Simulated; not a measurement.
This script for a relaxed scan of one distance of GeH₄N (charge -1), SMILES [NH2][GeH2-] with the Python package of the program (0.2.0) holds a mistake.

The script reads `geh4n.xyz`:
```text
6

N    -1.02160   -0.16590    0.27240
Ge    0.81150    0.12260    0.45170
H    -1.47590    0.77440    0.28380
H    -1.17110   -0.56070   -0.68290
H     1.55840   -1.23220    0.35590
H     1.29880    1.06200   -0.68090
```

Script `geh4n_relaxed_scan.py`:
```python
"""Relaxed scan of one distance in GeH4N(-)."""

import logging
import sys

import dft as az
import numpy as np

logging.basicConfig(stream=sys.stdout, format="[%(levelname)s] %(message)s")
log = logging.getLogger("geh4n")
log.setLevel(logging.INFO)


def main() -> None:
    molecule = az.Crystal.molecule_from_extxyz("geh4n.xyz")

    setup = (
        molecule.calculation()
        .basis(gaussian="def2-SVP")
        .functional("PBE0")
        .charge(-1)
    )
    symbols = [site.symbol for site in molecule.cartesian_sites]
    pairs = [(0, 1), (0, 2), (0, 3), (1, 4), (1, 5)]
    print("held (A)   E (eV)        ", "  ".join(f"{symbols[i]}{i}-{symbols[j]}{j}" for i, j in pairs))
    for length in [0.96, 1.04, 1.13, 1.25, 1.41]:
        summary = setup.relax(constraints=[az.DistanceConstraint((0, 2), at=length)], force_tolerance=0.02, max_steps=60).report
        xyz = np.array(summary["positions_ang"])
        print(f"{length:6.2f} {summary['free_energy_ev']:14.5f}  ", "  ".join(f"{np.linalg.norm(xyz[i] - xyz[j]):.3f}" for i, j in pairs))


if __name__ == "__main__":
    main()
```

Running `python geh4n_relaxed_scan.py` prints:
```text
held (A)   E (eV)         N0-Ge1  N0-H2  N0-H3  Ge1-H4  Ge1-H5
Traceback (most recent call last):
  File "geh4n_relaxed_scan.py", line 33, in <module>
    main()
    ~~~~^^
  File "geh4n_relaxed_scan.py", line 27, in main
    summary = setup.relax(constraints=[az.DistanceConstraint((0, 2), at=length)], force_tolerance=0.02, max_steps=60).report
              ^^^^^^^^^^^^^^^^^^^^^^^^^^^^^^^^^^^^^^^^^^^^^^^^^^^^^^^^^^^^^^^^^^^^^^^^^^^^^^^^^^^^^^^^^^^^^^^^^^^^^^^^^^^^^^
AttributeError: 'Calculation' object has no attribute 'report'
```

What is wrong, and how is it mended?

The fault: the calculation is never run. The correction:

```diff
--- before
+++ after
@@ -26,3 +26,3 @@
     for length in [0.96, 1.04, 1.13, 1.25, 1.41]:
-        summary = setup.relax(constraints=[az.DistanceConstraint((0, 2), at=length)], force_tolerance=0.02, max_steps=60).report
+        summary = setup.relax(constraints=[az.DistanceConstraint((0, 2), at=length)], force_tolerance=0.02, max_steps=60).run().report
         xyz = np.array(summary["positions_ang"])
```

With that change:

```console
$ python geh4n_relaxed_scan.py
held (A)   E (eV)         N0-Ge1  N0-H2  N0-H3  Ge1-H4  Ge1-H5
DeckWarning: relax.constraints: the input's atoms, or those drawn, lie off the distances that are held; a relaxation that starts there is brought onto them ahead of its first SCF, by positions alone, an atom by 4.22e-2 Å at the most. With the symmetry [...]
  0.96   -58055.96479   1.960  0.960  1.021  1.619  1.644
  1.04   -58056.05290   1.969  1.040  1.022  1.621  1.644
  1.13   -58055.86586   1.977  1.130  1.024  1.622  1.645
  1.25   -58055.37770   1.987  1.250  1.027  1.624  1.643
  1.41   -58054.58003   1.997  1.410  1.028  1.627  1.641
```
(Warnings from the package without file and line, shortened, repeats left out.)

Total energies depend on the basis set; only differences at equal settings carry meaning. The energies are electronic: no zero-point or thermal terms, and the basis set is short of its limit. Anions want diffuse functions, which this basis lacks. Run time: 73 s on 1 thread of Arm Neoverse V2 (shared host), peak memory 0.2 GiB.
